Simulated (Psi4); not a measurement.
**SnH3OF (SMILES [OH][SnH2][F]): CASSCF(6,6)/def2-SVP (density fitting, core potential, density fitting for correlation, nat orbs yes, sweep point 4)**

Aim: the energy change on altering one bond length of SnH3OF at CASSCF(6,6)/def2-SVP (density fitting, core potential, density fitting for correlation, nat orbs yes, sweep point 4), from 2 runs. 

The calculation is run with Psi4 1.11.

## Step 1: The structure to begin with

SnH3OF: 6 atoms, total charge 0, spin state singlet. SMILES: `[OH][SnH2][F]`. Geometry: relaxed at PBE0-D4/def2-TZVP. This is one conformer, not always the lowest.

Bond lengths: O1–Sn2 1.948 Å, Sn2–F3 1.922 Å, O1–H4 0.960 Å, Sn2–H5 1.701 Å, Sn2–H6 1.692 Å. Angles: O1–Sn2–F3 105.3°, O1–Sn2–H5 111.8°, O1–Sn2–H6 106.0°, F3–Sn2–H5 104.3°, F3–Sn2–H6 107.5°, Sn2–O1–H4 114.0°, H5–Sn2–H6 120.8°.

## Step 2: A single-point energy at CASSCF(6,6)/def2-SVP (density fitting, core potential, density fitting for correlation, nat orbs yes, sweep point 4)

job.inp reads:

```
memory 1.6 GB

molecule geom {
  0 1
  O     -1.414400    -0.333000    -0.425000
  Sn     0.302300     0.255900     0.283700
  F      1.409100    -1.315100     0.302100
  H     -1.368600    -0.685700    -1.316700
  H      1.096100     1.317100    -0.782100
  H      0.017500     0.696700     1.891900
  symmetry c1
}

set globals {
  reference rhf
  puream true
  scf_type df
  restricted_docc [18]
  active [6]
  mcscf_type df
  mcscf_maxiter 80
  mcscf_r_convergence 0.0001
  mcscf_e_convergence 1e-06
  nat_orbs true
}

energy('casscf/def2-SVP')
```

On the command line:

```bash
$ psi4 -n 1 job.inp job.out
```

job.out:

```text
[...]
    !!!  WARNING: ECP capability is in beta. Please check occupations closely.  !!!
[...]
  Running in c1 symmetry.
[...]
  Nuclear repulsion =  145.590402924990826
[...]
  Multiplicity = 1
[...]
  Nalpha       = 21
  Nbeta        = 21
[...]
    Number of basis functions: 69
[...]
   @DF-RHF iter   1:  -389.12147579604539   -2.36213e+00   8.89675e-03 ADIIS/DIIS
[...]
   @DF-RHF iter  12:  -389.26827526729295    7.38964e-13   2.02564e-09 DIIS
[...]
    Orbital Energies [Eh]
    ---------------------
    Doubly Occupied:
       1A    -26.223307     2A    -20.547820     3A     -5.909871
       4A     -4.101790     5A     -4.100471     6A     -4.098687
       7A     -1.496077     8A     -1.390402     9A     -1.368777
      10A     -1.365864    11A     -1.363976    12A     -1.353746
      13A     -1.263891    14A     -0.718938    15A     -0.639303
      16A     -0.599687    17A     -0.596906    18A     -0.561582
      19A     -0.503265    20A     -0.502025    21A     -0.467471
[...]
      Warning! Maxstep = 0.52, scaling to 0.50
   @DF-MCSCF  2:   -389.304498635579   -3.0675e-02  3.15e-03  2.91e-07   10    1  TS
[...]
   @DF-MCSCF Final Energy: -389.333702781793136
[...]
    Warning: Norm of correction (root 0) is < 1.0E-13
   @CI  1:     0   -389.333702781793   1.7764E-15   3.7916E-13 c
   ==> Energetics <==
    SCF energy =         -389.268275267292950
    Total MCSCF energy = -389.333702781793136
[...]
 Multipole Moments:
 ------------------------------------------------------------------------------------
     Multipole            Electronic (a.u.)      Nuclear  (a.u.)        Total (a.u.)
 ------------------------------------------------------------------------------------
 L = 1.  Multiply by 2.5417464519 to convert [e a0] to [Debye]
 Dipole X            :          5.4069900           -5.5037722           -0.0967823
 Dipole Y            :         16.1114792          -15.1119238            0.9995554
 Dipole Z            :          6.0495480           -6.3430160           -0.2934680
 Magnitude           :                                                    1.0462319
[...]
```

Run time: 5.1 s. Hardware: 1 thread of AMD EPYC 7B13 (Zen 3), shared host; peak memory 0.24 GiB.

## Step 3: The distorted shape, same level

input.inp reads:

```
memory 1600 MB

molecule {
  O     -1.271999    -0.553402    -1.229106
  Sn     0.444701     0.035498    -0.520406
  F      1.551501    -1.535502    -0.502006
  H     -1.226199    -0.906102    -2.120806
  H      1.238501     1.096698    -1.586206
  H      0.017500     0.696700     1.891900
  units angstrom
  symmetry c1
}

set {
  basis def2-SVP
  reference rhf
  puream true
  scf_type df
  restricted_docc [18]
  active [6]
  mcscf_type df
  mcscf_maxiter 80
  mcscf_r_convergence 0.0001
  mcscf_e_convergence 1e-06
  nat_orbs true
}

e_tot, wfn = energy("casscf", return_wfn=True)
```

On the command line:

```bash
$ psi4 input.inp input.out -n 1
```

input.out:

```text
[...]
    !!!  WARNING: ECP capability is in beta. Please check occupations closely.  !!!
[...]
  Running in c1 symmetry.
[...]
  Nuclear repulsion =  142.643465389324604
[...]
  Multiplicity = 1
[...]
  Nalpha       = 21
  Nbeta        = 21
[...]
    Number of basis functions: 69
[...]
   @DF-RHF iter   1:  -389.02776292699093   -2.42224e+00   8.98887e-03 ADIIS/DIIS
[...]
   @DF-RHF iter  12:  -389.18145344580182   -1.70530e-12   3.00602e-09 DIIS
[...]
    Orbital Energies [Eh]
    ---------------------
    Doubly Occupied:
       1A    -26.239610     2A    -20.562856     3A     -5.937714
       4A     -4.128965     5A     -4.128190     6A     -4.126649
       7A     -1.512435     8A     -1.414380     9A     -1.394227
      10A     -1.391758    11A     -1.391389    12A     -1.377634
      13A     -1.279540    14A     -0.716964    15A     -0.652017
      16A     -0.611439    17A     -0.609645    18A     -0.569790
      19A     -0.515493    20A     -0.496798    21A     -0.389215
[...]
   @DF-MCSCF Final Energy: -389.270781640796315
[...]
    Warning: Norm of correction (root 0) is < 1.0E-13
   @CI  1:     0   -389.270781640796   0.0000E+00   4.5299E-13 c
   ==> Energetics <==
    SCF energy =         -389.181453445801822
    Total MCSCF energy = -389.270781640796315
[...]
 Multipole Moments:
 ------------------------------------------------------------------------------------
     Multipole            Electronic (a.u.)      Nuclear  (a.u.)        Total (a.u.)
 ------------------------------------------------------------------------------------
 L = 1.  Multiply by 2.5417464519 to convert [e a0] to [Debye]
 Dipole X            :          5.6383761           -5.7007418           -0.0623657
 Dipole Y            :         15.7028592          -14.8070630            0.8957962
 Dipole Z            :          4.6273960           -5.2307739           -0.6033778
 Magnitude           :                                                    1.0818526
[...]
```

It took 4.8 s on 1 thread of AMD EPYC 7B13 (Zen 3), shared host; peak memory 0.24 GiB.

## Step 4: What came out

At CASSCF(6,6)/def2-SVP (density fitting, core potential, density fitting for correlation, nat orbs yes, sweep point 4):

```
                                                          quantity          value
                                         first shape: total energy  -389.33370 Eh
                   first shape: dipole moment (correlated density)         2.66 D
                                     distorted shape: total energy  -389.27078 Eh
               distorted shape: dipole moment (correlated density)         2.75 D
energy change with the Sn2–H6 bond stretched from 1.692 to 2.538 Å       1.712 eV
```

What this shows: With the Sn2–H6 bond stretched from 1.692 to 2.538 Å the energy rises by 1.71 eV (39 kcal/mol). The first shape isn't relaxed at this level, so the change isn't measured from a minimum. 
